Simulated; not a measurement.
# V2H3: a trial structure relaxed

Aim: relax V2H3 from this start, A-type sesquioxide type (P-3m1, No. 164), and see where it ends.

Computed with an electronic-structure code (DFT PBE, scalar-relativistic, plane waves, PAW, unless a step's input says otherwise).

## (1) The system as given

Symmetry: P-3m1, No. 164, trigonal system. Conventional cell: a = 3.173 Å, b = 3.173 Å, c = 4.936 Å, α = 90.00°, β = 90.00°, γ = 120.00°. V (site symmetry 3m) has 7 H at 1.91 to 2.19 Å as nearest neighbours. H (site symmetry -3m) has 6 V at 2.19 Å as nearest neighbours. H (site symmetry 3m) has 4 V at 1.91 to 1.97 Å as nearest neighbours.

Coordinates:

```xyz
5
Lattice="3.1727 0.0000 0.0000 -1.5864 2.7476 0.0000 0.0000 0.0000 4.9362" Properties=species:S:1:pos:R:3 pbc="T T T"
V     0.0000    1.8318    1.2094
V     1.5864    0.9159    3.7268
H     0.0000    0.0000    0.0000
H     0.0000    1.8318    3.1839
H     1.5864    0.9159    1.7524
```

## (2) A first look at the start

The input, input.yaml:

```yaml
crystal:
  lattice:
    - [3.1727091189, 0.0, 0.0]
    - [-1.5863545594, 2.7476466958, 0.0]
    - [0.0, 0.0, 4.9362200251]
  atoms:
    - { symbol: V, position: [0.3333333333, 0.6666666667, 0.245], spin: 2.0 }
    - { symbol: V, position: [0.6666666667, 0.3333333333, 0.755], spin: 2.0 }
    - { symbol: H, position: [0.0, 0.0, 0.0] }
    - { symbol: H, position: [0.3333333333, 0.6666666667, 0.645] }
    - { symbol: H, position: [0.6666666667, 0.3333333333, 0.355] }
basis:
  ecutwfc: 420
kpoints:
  mp_grid: { grid: [6, 6, 4] }
hamiltonian:
  xc: pbe
scf:
  occupations: { method: gaussian, width: 0.1 }
  lower_state_search: "off"
output:
  forces: true
  stress: true
  eigenvalues: true
  populations: true
magnetization:
  spin_polarized: true
```

The run is started by

```bash
> dft run input.yaml --threads 1 --pin off --max-ram 2560MiB --backend cpu --events-out ev --progress --plain --runs-dir out
```

Standard output, shortened:

```text
[...]
SCF converged after 20 iterations
Magnetization: 1.1314 μB (15.0657 up, 13.9343 down)
Absolute magnetization: 1.1782 μB (∫|ρ↑−ρ↓|, with the PAW one-centre terms)
Spin contamination: 0.0040 ħ² per cell (⟨S²⟩ above its minimum at these occupations)
Per-site moments (μB) at R_I (Å): [(0.3831233564808147, 0.7881009674385453), (0.38312335648081486, 0.7881009674385453), (0.011469615750008141, 0.9054301046569132), (0.002026001371613197, 0.7881009674385453), (0.00202600137161314, 0.7881009674385453)]
Free energy (F): -5872.292803 eV
[...]
E sigma→0 (E₀):  -5872.281399 eV
Entropy (-TS):   -0.022808 eV (-4.562 meV/atom)
Fermi energy:    10.931622 eV
[...]
--- Forces (eV/Å), atoms counted from 1 ---
  atom   1  V      0.00000000    -0.00000000    -0.20624284
  atom   2  V     -0.00000000     0.00000000     0.20624284
  atom   3  H      0.00000000     0.00000000     0.00000000
  atom   4  H      0.00000000    -0.00000000    -0.28732116
  atom   5  H     -0.00000000     0.00000000     0.28732116
[...]
--- Stress (GPa, compression-positive) ---
      -27.463702       0.000000      -0.000000
       -0.000000     -27.463702       0.000000
       -0.000000       0.000000     -21.577836
  P = ⅓ Tr σ = -25.5017 GPa (-255.017 kbar)
--- Band table (eV; the first three rows and the last of 48) ---
  k-point 0 ↑: bands = ["-53.7275", "-53.6940", "-27.5889", "-27.5261", "-27.5261", "-27.4895", "-27.4895", "-27.3584", "1.2517", "5.1632", "6.5282", "10.3505", "10.3505", "10.6894", "10.6894", "10.7457", "11.0802", "11.0802", "12.1224", "12.1224", "14.7012", "18.0945"]
[...]
--- Löwdin populations: 5 sites ---
  site symbol       q [e]    m [muB]
     0      V     12.4911     0.5817
     1      V     12.4911     0.5817
     2      H      1.2235    -0.0194
     3      H      1.2601    -0.0126
     4      H      1.2601    -0.0126
  spilling = 0.009454 (of n_electrons = 29.000000)
```

Wall time 7.7 s (1 thread of Intel Xeon Platinum 8259CL at 2.50GHz (Skylake/Cascade Lake), shared host); peak memory 0.38 GiB.

Per atom:

| atom | moment in the atom's sphere (μB) | Löwdin electrons |
| --- | --- | --- |
| V1 | 0.38 | 12.49 |
| V2 | 0.38 | 12.49 |
| H3 | 0.01 | 1.22 |
| H4 | 0.00 | 1.26 |
| H5 | 0.00 | 1.26 |

The Löwdin counts miss 0.27 of the 29 electrons, which the atomic orbitals do not span, so they are no charges.

The probe gives pressure -25.5 GPa, largest force 0.29 eV/Å, gap on this mesh none (metal). Stress or forces are large, so a loose relaxation on a coarse mesh comes first.

## (3) A loose first relaxation

input.yaml: that of step 2 with these lines changed.

```diff
@@ -6,4 +6,4 @@
   atoms:
-    - { symbol: V, position: [0.3333333333, 0.6666666667, 0.245], spin: 2.0 }
-    - { symbol: V, position: [0.6666666667, 0.3333333333, 0.755], spin: 2.0 }
+    - { symbol: V, position: [0.3333333333, 0.6666666667, 0.245], spin: 0.42 }
+    - { symbol: V, position: [0.6666666667, 0.3333333333, 0.755], spin: 0.42 }
     - { symbol: H, position: [0.0, 0.0, 0.0] }
@@ -27 +27,6 @@
   spin_polarized: true
+relax:
+  adjacent_minimum: "off"
+  f_tol: 0.04
+  max_steps: 70
+  cell: { stress_tol: 0.4 }
```

The run is started by

```bash
> dft run input.yaml --threads 1 --pin off --max-ram 2560MiB --backend cpu --events-out ev --progress --plain --runs-dir out
```

Standard output:

```text
Warning: RAYON_NUM_THREADS=1 ignored (pool sized by the plan → 1); use --threads N
Engine: dft, x86_64-unknown-linux-gnu
Pseudopotentials: kind: paw
Pseudopotential: V, paw, valence charge 13, recommended cutoff 420 eV (normal), V.paw
Pseudopotential: H, paw, valence charge 1, recommended cutoff 420 eV (normal), H.paw
Functional definition: PBE
  parameter kappa = 0.804
  parameter beta = 0.06672455060314922
  exchange = pbe_x(kappa = kappa, mu = beta*pi^2/3)
  correlation = pbe_c(beta = beta)
Crystal: 5 atoms, lattice volume = 43.031 Å³
Basis set: ecut = 420 eV, 857 PW (Γ), exchange–correlation on 48×48×72 points (8 copies of the dense FFT grid, shifted against one another)
Bands: 20, of which v1, the nominal top of the filled ones, is band 15 counted from 1 (14 counted from 0)
Symmetry: 12 space group operations
Space group: P-3m1 (ITA 164), of the structure as read, at distance tolerance 3.5e-5 Å
Magnetic group: BNS 164.85 (UNI 1315), of the structure as read, at distance tolerance 3.5e-5 Å
k-points: 24 of 144
Non-local potential: V, projectors of the file, l = 0: 3, l = 1: 2, l = 2: 3, l = 3: 1
Non-local potential: H, projectors of the file, l = 0: 2, l = 1: 1
PAW form: soft (Blöchl's): semilocal exchange-correlation on the pseudo side does not see the compensation charge
PAW one-centre angular grid: V, 590 points (default); XC on 64 Gauss nodes
PAW one-centre angular grid: H, 110 points (default); XC on 64 Gauss nodes
Initial density: superposition of atomic densities (chi_scale 0.1, normalization cell)
Starting moments: Σ|m| = 0.84 μB on 2 of 5 sites
Initial wavefunctions: pseudopotential atomic-orbital guess
Functional: x = pbe(κ = 0.804, μ = 0.2195149727645171), c = pbe(β = 0.06672455060314922)
SCF iter   1: F=—  HF=-5873.232314 eV  |F-HF|=—  |Δ(HF+E_count)|=         —  Δρ=5.00e-2 (↑5.00e-2 ↓3.80e-2)  dr2=3.34e0  dr2_m=3.86e-2  M=0.660 μB ∫|m|=0.674 μB  β_m=0.30  ethr=3.10e-3  ⟨swp⟩=4.1  Hψ=3396  notcnv=0
preconditioner: auto → Kerker (q_TF=auto, 2.555 Å⁻¹)  [metal: Δε(μ)=0.024 eV  Ē_g=5.181 eV  σ=0.100 eV  W_gap=0.14  n_scr=10 (ndim 8)  ℏωp=20.4 eV  f_vac=0.000  D(μ)=4.22/eV (n_scr^D=54)]
spin=Collinear: Kerker preconditioning applied to the charge; magnetization (m = ρ↑ − ρ↓) channel mixes plain (no charge-response kernel on spin).
SCF iter   2: F=—  HF=-5872.567317 eV  |F-HF|=—  |Δ(HF+E_count)|=   6.65e-1  Δρ=2.50e-2 (↑2.50e-2 ↓2.23e-2)  dr2=9.62e-1  dr2_m=1.20e-2  M=0.702 μB ∫|m|=0.720 μB  β_m=0.30  ethr=3.10e-3  ⟨swp⟩=2.2  Hψ=1822  notcnv=0  defer=29
SCF iter   3: F=—  HF=-5872.323524 eV  |F-HF|=—  |Δ(HF+E_count)|=   2.44e-1  Δρ=1.26e-2 (↑9.01e-3 ↓1.26e-2)  dr2=1.40e-1  dr2_m=2.29e-3  M=0.763 μB ∫|m|=0.783 μB  β_m=0.30  ethr=3.10e-3  ⟨swp⟩=2.0  Hψ=1468  notcnv=0  defer=29
SCF iter   4: F=—  HF=-5872.291093 eV  |F-HF|=—  |Δ(HF+E_count)|=   3.24e-2  Δρ=3.60e-3 (↑3.60e-3 ↓2.31e-3)  dr2=5.65e-3  dr2_m=1.66e-3  M=0.761 μB ∫|m|=0.783 μB  β_m=0.30  ethr=4.83e-4  ⟨swp⟩=2.8  Hψ=2154  notcnv=0  defer=28
SCF iter   5: F=—  HF=-5872.289890 eV  |F-HF|=—  |Δ(HF+E_count)|=   1.20e-3  Δρ=2.15e-3 (↑2.15e-3 ↓2.04e-3)  dr2=2.66e-3  dr2_m=7.37e-4  M=0.776 μB ∫|m|=0.800 μB  β_m=1.00  ethr=1.95e-5  ⟨swp⟩=2.5  Hψ=1647  notcnv=0  defer=28
SCF iter   6: F=—  HF=-5872.290540 eV  |F-HF|=—  |Δ(HF+E_count)|=   6.51e-4  Δρ=1.41e-3 (↑8.00e-4 ↓1.41e-3)  dr2=3.40e-4  dr2_m=3.91e-4  M=0.813 μB ∫|m|=0.842 μB  β_m=1.00  ethr=9.16e-6  ⟨swp⟩=2.0  Hψ=1514  notcnv=0  defer=28
SCF iter   7: F=—  HF=-5872.290796 eV  |F-HF|=—  |Δ(HF+E_count)|=   2.56e-4  Δρ=9.93e-4 (↑7.45e-4 ↓9.93e-4)  dr2=8.82e-5  dr2_m=2.62e-4  M=0.842 μB ∫|m|=0.873 μB  β_m=1.00  ethr=1.17e-6  ⟨swp⟩=2.0  Hψ=1214  notcnv=0  defer=28
SCF iter   8: F=—  HF=-5872.291010 eV  |F-HF|=—  |Δ(HF+E_count)|=   2.14e-4  Δρ=6.78e-4 (↑5.96e-4 ↓6.78e-4)  dr2=1.38e-5  dr2_m=1.56e-4  M=0.864 μB ∫|m|=0.896 μB  β_m=1.00  ethr=3.04e-7  ⟨swp⟩=2.1  Hψ=1628  notcnv=0  defer=28
SCF iter   9: F=—  HF=-5872.291176 eV  |F-HF|=—  |Δ(HF+E_count)|=   1.66e-4  Δρ=6.05e-4 (↑6.05e-4 ↓4.80e-4)  dr2=7.78e-6  dr2_m=1.15e-4  M=0.882 μB ∫|m|=0.916 μB  β_m=1.00  ethr=4.77e-8  ⟨swp⟩=2.6  Hψ=1665  notcnv=0  defer=28
SCF iter  10: F=—  HF=-5872.291369 eV  |F-HF|=—  |Δ(HF+E_count)|=   1.93e-4  Δρ=4.99e-4 (↑4.99e-4 ↓4.43e-4)  dr2=2.07e-6  dr2_m=8.74e-5  M=0.898 μB ∫|m|=0.932 μB  β_m=1.00  ethr=2.68e-8  ⟨swp⟩=2.0  Hψ=1652  notcnv=0  defer=28
SCF iter  11: F=—  HF=-5872.291540 eV  |F-HF|=—  |Δ(HF+E_count)|=   1.70e-4  Δρ=4.75e-4 (↑4.75e-4 ↓4.02e-4)  dr2=4.00e-6  dr2_m=7.55e-5  M=0.913 μB ∫|m|=0.948 μB  β_m=0.30  ethr=7.15e-9  ⟨swp⟩=2.0  Hψ=1654  notcnv=0  defer=28
Mixer restart at iter 11: flushing history
spin-set hold released at iteration 11 (site moments contracting): the magnetisation degrees of freedom join the quasi-Newton model from the next iteration; the mixer history was flushed
SCF iter  12: F=—  HF=-5872.291734 eV  |F-HF|=—  |Δ(HF+E_count)|=   1.95e-4  Δρ=5.97e-4 (↑5.97e-4 ↓5.27e-4)  dr2=3.81e-6  dr2_m=1.24e-4  M=0.921 μB ∫|m|=0.956 μB  β_m=0.40  ethr=7.15e-9  ⟨swp⟩=2.0  Hψ=1657  notcnv=0  defer=28
SCF iter  13: F=—  HF=-5872.292089 eV  |F-HF|=—  |Δ(HF+E_count)|=   3.55e-4  Δρ=7.30e-4 (↑7.30e-4 ↓7.04e-4)  dr2=1.81e-6  dr2_m=2.03e-4  M=0.950 μB ∫|m|=0.987 μB  β_m=0.14  ethr=7.15e-9  ⟨swp⟩=2.3  Hψ=1684  notcnv=0  defer=28
SCF iter  14: F=—  HF=-5872.292275 eV  |F-HF|=—  |Δ(HF+E_count)|=   1.86e-4  Δρ=6.01e-4 (↑6.01e-4 ↓5.41e-4)  dr2=2.85e-6  dr2_m=1.28e-4  M=0.977 μB ∫|m|=1.015 μB  β_m=0.17  ethr=6.25e-9  ⟨swp⟩=2.2  Hψ=1674  notcnv=0  defer=28
SCF iter  15: F=—  HF=-5872.292568 eV  |F-HF|=—  |Δ(HF+E_count)|=   2.93e-4  Δρ=3.86e-4 (↑3.86e-4 ↓3.80e-4)  dr2=7.89e-7  dr2_m=5.79e-5  M=1.028 μB ∫|m|=1.069 μB  β_m=0.39  ethr=6.25e-9  ⟨swp⟩=3.1  Hψ=1939  notcnv=0  defer=28
SCF iter  16: F=—  HF=-5872.292801 eV  |F-HF|=—  |Δ(HF+E_count)|=   2.33e-4  Δρ=6.48e-5 (↑6.48e-5 ↓6.40e-5)  dr2=2.66e-6  dr2_m=5.97e-7  M=1.126 μB ∫|m|=1.172 μB  β_m=0.70  ethr=2.72e-9  ⟨swp⟩=3.3  Hψ=2273  notcnv=0  defer=28
SCF iter  17: F=—  HF=-5872.292801 eV  |F-HF|=—  |Δ(HF+E_count)|=   6.22e-7  Δρ=3.19e-5 (↑2.65e-5 ↓3.19e-5)  dr2=5.20e-7  dr2_m=2.18e-7  M=1.125 μB ∫|m|=1.172 μB  β_m=0.85  ethr=2.72e-9  ⟨swp⟩=2.0  Hψ=1596  notcnv=0  defer=28
SCF iter  18: F=—  HF=-5872.292802 eV  |F-HF|=—  |Δ(HF+E_count)|=   1.00e-6  Δρ=2.07e-5 (↑2.07e-5 ↓1.58e-5)  dr2=2.59e-7  dr2_m=7.31e-8  M=1.128 μB ∫|m|=1.175 μB  β_m=0.86  ethr=1.79e-9  ⟨swp⟩=3.0  Hψ=1738  notcnv=0  defer=28
iter 19 did not close the SCF: its close was put off for a magnetic moment that had not settled (scf_convergence_deferred on its scf_iter line)
SCF iter  19: F=-5872.292803 eV  HF=-5872.292803 eV  |F-HF|=1.02e-8  |Δ(HF+E_count)|=   2.29e-7  Δρ=7.14e-6 (↑5.78e-6 ↓7.14e-6)  dr2=3.43e-8  dr2_m=7.89e-9  M=1.131 μB ∫|m|=1.178 μB  β_m=0.88  ethr=3.45e-10  ⟨swp⟩=4.2  Hψ=3809  notcnv=0
iter 20 did not close the SCF: its close was put off for a magnetic moment that had not settled (scf_convergence_deferred on its scf_iter line)
SCF iter  20: F=-5872.292803 eV  HF=-5872.292803 eV  |F-HF|=2.21e-9  |Δ(HF+E_count)|=   1.63e-8  Δρ=2.77e-6 (↑2.61e-6 ↓2.77e-6)  dr2=1.92e-9  dr2_m=2.39e-9  M=1.132 μB ∫|m|=1.179 μB  β_m=0.94  ethr=1.18e-10  ⟨swp⟩=1.6  Hψ=2877  notcnv=0
SCF iter  21: F=-5872.292803 eV  HF=-5872.292803 eV  |F-HF|=1.05e-10  |Δ(HF+E_count)|=   9.69e-9  Δρ=9.48e-7 (↑9.48e-7 ↓5.25e-7)  dr2=1.88e-10  dr2_m=1.70e-10  M=1.132 μB ∫|m|=1.178 μB  ethr=6.63e-12  ⟨swp⟩=1.0  Hψ=2810  notcnv=0
SCF 1 converged in 21 iterations: F = -5872.292803 eV  dr2 = 1.88e-10
relax step   1: F+E_penalty+E_count = -5872.29280257 eV  Δ(F+E_penalty+E_count) = +0.000e0 eV  max|allowed force component| = 2.873e-1 eV/Å  Δτ_max = 0.0000 Å  P = -25.502 GPa  Ω = 43.031 Å³  (21 SCF iters, dr2 threshold 1.00e-7 eV, accepted)
[... 23 lines left out ...]
relax step   2: F+E_penalty+E_count = -5873.06328038 eV  Δ(F+E_penalty+E_count) = -7.705e-1 eV  max|allowed force component| = 2.924e-1 eV/Å  Δτ_max = 0.0342 Å  P = -13.648 GPa  Ω = 37.404 Å³  energy of the carried Pulay correction = +6.411e-3 eV  (13 SCF iters, dr2 threshold 5.00e-7 eV, accepted)
[... 18 lines left out ...]
relax step   3: F+E_penalty+E_count = -5873.27290226 eV  Δ(F+E_penalty+E_count) = -2.096e-1 eV  max|allowed force component| = 1.427e-1 eV/Å  Δτ_max = 0.0855 Å  P = +4.732 GPa  Ω = 33.307 Å³  energy of the carried Pulay correction = +1.168e-2 eV  (11 SCF iters, dr2 threshold 5.00e-7 eV, accepted)
[... 16 lines left out ...]
relax step   4: F+E_penalty+E_count = -5873.30416135 eV  Δ(F+E_penalty+E_count) = -3.126e-2 eV  max|allowed force component| = 1.575e-1 eV/Å  Δτ_max = 0.0399 Å  P = +0.268 GPa  Ω = 34.054 Å³  energy of the carried Pulay correction = +1.067e-2 eV  (9 SCF iters, dr2 threshold 5.00e-7 eV, accepted)
[... 16 lines left out ...]
relax step   5: F+E_penalty+E_count = -5873.30865699 eV  Δ(F+E_penalty+E_count) = -4.496e-3 eV  max|allowed force component| = 1.207e-2 eV/Å  Δτ_max = 0.0106 Å  P = -0.112 GPa  Ω = 34.140 Å³  energy of the carried Pulay correction = +1.056e-2 eV  (9 SCF iters, dr2 threshold 5.00e-7 eV, accepted)
[... 14 lines left out ...]
relax step   6: F+E_penalty+E_count = -5873.30899070 eV  Δ(F+E_penalty+E_count) = -3.337e-4 eV  max|allowed force component| = 2.309e-2 eV/Å  Δτ_max = 0.0066 Å  P = -0.041 GPa  Ω = 34.129 Å³  energy of the carried Pulay correction = +1.057e-2 eV  (7 SCF iters, dr2 threshold 5.00e-7 eV, accepted)
[... 12 lines left out ...]
relax step   7: F+E_penalty+E_count = -5873.30030463 eV  Δ(F+E_penalty+E_count) = +8.686e-3 eV  max|allowed force component| = 2.367e-2 eV/Å  Δτ_max = 0.0000 Å  P = -0.102 GPa  Ω = 34.129 Å³  stress off target by 3.07e-1 GPa  SCF on the basis re-selected at this cell (its energy is not comparable with the rows above)  (6 SCF iters)
basis re-selected at this cell: Δ(F+E_penalty+E_count) = +8.686e-3 eV, ΔP = -0.061 GPa vs the last step (what re-selecting the basis moved, of the pressure what is left beyond the Pulay correction that the steps carried, after the strain that the cell walked since its last selection, with what the two solves' SCF thresholds leave and, on support functions, any second-order correction that the steps lacked; it is no measure of the basis error at this ecutwfc). The dense FFT grid was sized anew with the basis: this SCF ran on 20×20×36 points, the steps before it on 24×24×36, so part of this shift can come from that change (see relax.cell in the input reference). This SCF's stress stands 3.07e-1 GPa from its target on what of the cell is left free (relax.cell.stress_tol is 4.00e-1 GPa) and its largest allowed force component is 2.37e-2 eV/Å (relax.f_tol is 4.00e-2 eV/Å): within both
SCF converged after 6 iterations
Magnetization: 0.5752 μB (14.7876 up, 14.2124 down)
Absolute magnetization: 0.5901 μB (∫|ρ↑−ρ↓|, with the PAW one-centre terms)
Spin contamination: 0.0013 ħ² per cell (⟨S²⟩ above its minimum at these occupations)
Per-site moments (μB) at R_I (Å): [(0.18230942261600203, 0.7417858249077557), (0.18230942261600214, 0.7417858249077557), (0.012198925908471199, 0.8252899845148208), (0.0033947878923726417, 0.7417858249077557), (0.0033947878923724466, 0.7417858249077557)]
Free energy (F): -5873.300305 eV
Harris-Foulkes:  -5873.300305 eV  (|F-HF|=3.64e-12)
Internal energy: -5873.282240 eV  (E = F + TS)
E sigma→0 (E₀):  -5873.291273 eV
Entropy (-TS):   -0.018064 eV (-3.613 meV/atom)
Fermi energy:    14.521477 eV
--- Per-component energies (eV) ---
  E_band       = -340.794476
  E_kinetic    = 718.013453
  E_local      = -2013.357469  (includes V_loc(G=0)·N_el)
  E_nonlocal   = -87.345775
  E_hartree    = 904.456300
  E_xc         = -290.074685
  E_vxc        = -368.723623  (∫ρ·V_xc dr)
  E_paw        = -2227.571449  (= ΣΔE_a)
  E_vpaw       = -398.290621  (= ΣTr[D̂ρ^β])
  E_aug_tail   = -0.003217  (compensation charges beyond the density's cutoff)
  E_ewald      = -2877.399400
  E_smearing   = -0.018064  (= −TS)
  E_closure    = -0.000000  (closes the sum)
  Σ components = -5873.300305   (vs F -5873.300305, Δ=0.00e0)
--- Forces (eV/Å), atoms counted from 1 ---
  atom   1  V     -0.00000000     0.00000000     0.02366672
  atom   2  V      0.00000000    -0.00000000    -0.02366672
  atom   3  H      0.00000000     0.00000000     0.00000000
  atom   4  H     -0.00000000     0.00000000    -0.00231715
  atom   5  H      0.00000000    -0.00000000     0.00231715
  max |Σ_I F_I| component: 1.85e-17 eV/Å
--- Stress (GPa, compression-positive) ---
       -0.306826       0.000000      -0.000000
        0.000000      -0.306826      -0.000000
       -0.000000      -0.000000       0.307500
  P = ⅓ Tr σ = -0.1021 GPa (-1.021 kbar)
--- Band table (eV; the first three rows and the last of 48) ---
  k-point 0 ↑: bands = ["-49.8554", "-49.7857", "-23.9443", "-23.5007", "-23.4740", "-23.4740", "-23.4239", "-23.4239", "3.5005", "8.3750", "8.5351", "13.7914", "14.0639", "14.0639", "14.4832", "14.4832", "15.1447", "15.1447", "16.2846", "16.2846"]
  k-point 1 ↑: bands = ["-49.8474", "-49.7938", "-23.8863", "-23.5618", "-23.4684", "-23.4684", "-23.4296", "-23.4296", "3.9055", "6.7485", "10.0363", "13.2272", "13.9883", "13.9883", "14.3697", "14.3697", "15.4130", "15.4130", "16.2406", "16.2406"]
  k-point 2 ↑: bands = ["-49.8355", "-49.8058", "-23.7844", "-23.6667", "-23.4601", "-23.4601", "-23.4379", "-23.4379", "4.7775", "5.4138", "11.1067", "12.3490", "13.9486", "13.9486", "14.2473", "14.2473", "15.7637", "15.7637", "16.0866", "16.0866"]
  k-point 23 ↓: bands = ["-49.4947", "-49.4947", "-23.5822", "-23.5822", "-23.5078", "-23.4484", "-23.3196", "-23.3196", "8.3839", "8.4863", "8.4863", "12.6325", "12.7430", "12.7430", "14.9016", "15.1376", "16.5034", "16.5034", "18.6235", "18.6235"]
--- Relaxed structure (6 steps of the walk, 6 accepted, 1 SCFs on fresh bases) ---
  F+E_penalty+E_count = -5873.30030463 eV   max|allowed force component| = 2.367e-2 eV/Å   (the final SCF, on the basis selected at the relaxed cell)
  cell:  # Å, volume = 34.1288 Å³
    - [2.837384176166199, -2.581654928293301e-11, -2.1100899652471496e-28]
    - [-1.418692088060742, 2.4572467768688178, 2.110100088191525e-28]
    - [-3.282954743315465e-28, 1.895493207067704e-28, 4.895014599482192]
  atoms:
    - { symbol: V, position: [0.33333333333333337, 0.6666666666666666, 0.2346422324495532] }
    - { symbol: V, position: [0.6666666666666667, 0.3333333333333333, 0.7653577675504468] }
    - { symbol: H, position: [-1.5657572175722583e-34, 1.869167965617031e-35, 5.622840042481014e-19] }
    - { symbol: H, position: [0.33333333333333337, 0.6666666666666666, 0.6138268498845961] }
    - { symbol: H, position: [0.6666666666666667, 0.3333333333333333, 0.3861731501154039] }
--- Löwdin populations: 5 sites ---
  site symbol       q [e]    m [muB]
     0      V     12.5588     0.2921
     1      V     12.5588     0.2921
     2      H      1.1820    -0.0074
     3      H      1.2219    -0.0040
     4      H      1.2219    -0.0040
  spilling = 0.008848 (of n_electrons = 29.000000)
```

Run time: 35 s. Hardware: 1 thread of Intel Xeon Platinum 8259CL at 2.50GHz (Skylake/Cascade Lake), shared host; peak memory 0.37 GiB.

Relaxation path:

| step | E - E(step 1) (eV/cell) | largest force component (eV/Å) | pressure (GPa) | volume (Å³) |
| --- | --- | --- | --- | --- |
| 1 | 0.0000 | 0.2873 | -25.50 | 43.03 |
| 2 | -0.7705 | 0.2924 | -13.65 | 37.40 |
| 3 | -0.9801 | 0.1427 | 4.73 | 33.31 |
| 4 | -1.0114 | 0.1575 | 0.27 | 34.05 |
| 5 | -1.0159 | 0.0121 | -0.11 | 34.14 |
| 6 | -1.0162 | 0.0231 | -0.04 | 34.13 |
| 7 | -1.0075 | 0.0237 | -0.10 | 34.13 |

Step 1 is the start. Step 7 repeats the geometry before it on a plane-wave basis chosen anew for that cell, so its energy need not be comparable with the rows above.

|  | before | after | change |
| --- | --- | --- | --- |
| a (Å) | 3.173 | 2.837 | -10.6 % |
| b (Å) | 3.173 | 2.837 | -10.6 % |
| c (Å) | 4.936 | 4.895 | -0.8 % |
| volume (Å³/atom) | 8.61 | 6.83 | -20.7 % |
| shortest distance (Å) | 1.911 | 1.798 | -5.9 % |
| space group (0.01 Å) | P-3m1 | P-3m1 | same |

Forces and stress were held to the start's 12 operations: a distortion of lower symmetry was not tested.

Per atom:

```csv
atom,moment in the atom's sphere (μB),Löwdin electrons
V1,0.18,12.56
V2,0.18,12.56
H3,0.01,1.18
H4,0.00,1.22
H5,0.00,1.22
```

The Löwdin counts miss 0.26 of the 29 electrons, which the atomic orbitals do not span, so they are no charges.

[end of part 1 of 2]
